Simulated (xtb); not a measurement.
# PH2F3 (SMILES F[PH2](F)F): GFN0-xTB

What is the electronic atomisation energy of PH2F3 at GFN0-xTB? 

Program for the calculation: xtb 6.7.1.

11 further runs of the same task are left out: 11 set aside as unsound or not needed.

**1. The molecule**

The species is PH2F3 (6 atoms), meant as a singlet with charge 0. As SMILES, `F[PH2](F)F`. The shape is that of a GFN2-xTB optimisation.

Bond lengths: F1–P2 1.664 Å, P2–F3 1.665 Å, P2–F4 1.563 Å, P2–H5 1.363 Å, P2–H6 1.363 Å. Angles: F1–P2–F3 178.1°, F1–P2–F4 89.1°, F3–P2–F4 89.1°, F1–P2–H5 90.3°, F1–P2–H6 90.5°, F3–P2–H5 90.4°, F3–P2–H6 90.4°, F4–P2–H5 114.8°, F4–P2–H6 114.8°, H5–P2–H6 130.5°.

**2. Energy and gradient at GFN0-xTB**

xtb.inp

```
$chrg 0
$spin 0
$end
```

struc.xyz

```xyz
6

F     -1.10817000     0.33980000    -1.19478000
P      0.00593000    -0.07289000    -0.03004000
F      1.11914000    -0.43504000     1.15446000
F     -0.12363000     1.36521000     0.56748000
H      0.96674000    -0.20915000    -0.98754000
H     -0.86001000    -0.98792000     0.49042000
```

Run with:

```
xtb struc.xyz --gfn 0 --grad -I xtb.inp > out.txt
```

What it wrote:

```text
* xtb version 6.7.1
[...]
          :  # basis functions                  26          :
[...]
          :  # electrons                        28          :
[...]
 Zeroth order Hamiltonian       ...        0 min,  0.000 sec ( 18.378%)
[...]
         ::                     SUMMARY                     ::
         :::::::::::::::::::::::::::::::::::::::::::::::::::::
         :: total energy             -15.219403675839 Eh    ::
         :: gradient norm              0.030284465708 Eh/a0 ::
         :: HOMO-LUMO gap              6.303988678397 eV    ::
         ::.................................................::
         :: H0 energy                -15.184314670745 Eh    ::
         :: repulsion energy           0.062476148857 Eh    ::
         :: electrostat energy        -0.096567450297 Eh    ::
         :: -> Gsolv                   0.000000000000 Eh    ::
         ::    -> Gsasa                0.000000000000 Eh    ::
         ::    -> Gshift               0.000000000000 Eh    ::
         :: dispersion energy         -0.000997703655 Eh    ::
         :: short-range corr.          0.000000000000 Eh    ::
         :: add. restraining           0.000000000000 Eh    ::
         :: total charge              -0.000000000000 e     ::
         :::::::::::::::::::::::::::::::::::::::::::::::::::::
[...]
        14        2.0000           -0.4349726             -11.8362 (HOMO)
        15                         -0.2033052              -5.5322 (LUMO)
[...]
          | TOTAL ENERGY              -15.219403675839 Eh   |
          | GRADIENT NORM               0.030284465708 Eh/α |
          | HOMO-LUMO GAP               6.303988678397 eV   |
           -------------------------------------------------
[...]
```

Standard error:

```text
normal termination of xtb
```

Run time: 0.021 s. Hardware: 1 thread of Arm Neoverse V1, shared host.

**3. The F atom: the energy at GFN0-xTB**

mol.xyz

```xyz
1
start
F      0.00000     0.00000     0.00000
```

Run the same way, it converges to -3.78100 Eh (log not shown).

**4. The H atom: the energy at GFN0-xTB**

start.xyz

```xyz
1

H      0.000000     0.000000     0.000000
```

Run the same way, it converges to -0.43814 Eh (log not shown).

**5. The P atom: a single-point energy at GFN0-xTB**

detailed.inp

```
$chrg 0
$spin 3
$end
```

mol.xyz

```xyz
1
P
P      0.00000000     0.00000000     0.00000000
```

Run the same way, it converges to -2.24288 Eh (log not shown).

**6. Summary of results**

At GFN0-xTB:

| quantity | value |
| --- | --- |
| molecule: total energy | -15.21940 Eh |
| molecule: dipole moment | 1.96 D |
| molecule: HOMO energy | -11.84 eV |
| molecule: LUMO energy | -5.53 eV |
| molecule: HOMO–LUMO gap | 6.30 eV |
| molecule: dispersion energy | -2.62 kJ/mol |
| molecule: largest force on an atom | 0.841 eV/Å |
| molecule: mean polarisability (D4 model) | 37.6 bohr³ |
| F atom: total energy | -3.78100 Eh |
| F atom: dipole moment | 0.00 D |
| F atom: HOMO energy (partly filled) | -12.10 eV |
| F atom: mean polarisability (D4 model) | 3.6 bohr³ |
| H atom: total energy | -0.43814 Eh |
| H atom: dipole moment | 0.00 D |
| H atom: HOMO energy (partly filled) | -11.92 eV |
| H atom: mean polarisability (D4 model) | 5.0 bohr³ |
| P atom: total energy | -2.24288 Eh |
| P atom: dipole moment | 0.00 D |
| P atom: HOMO energy (partly filled) | -9.87 eV |
| P atom: LUMO energy | -1.63 eV |
| P atom: mean polarisability (D4 model) | 25.9 bohr³ |
| electronic atomisation energy | 20.606 eV |

The method runs without spin polarisation, so open shells lack the exchange term that lowers high spin: such energies come out too high. The largest force (molecule) is 0.84 eV/Å: the shape isn't a stationary point for this species at this level. Taking the molecule apart into free atoms costs 20.61 eV (475 kcal/mol), before zero-point energy and without spin-orbit coupling. Tight-binding and semi-empirical models aren't fitted to free atoms, so this value can be far from the true one.
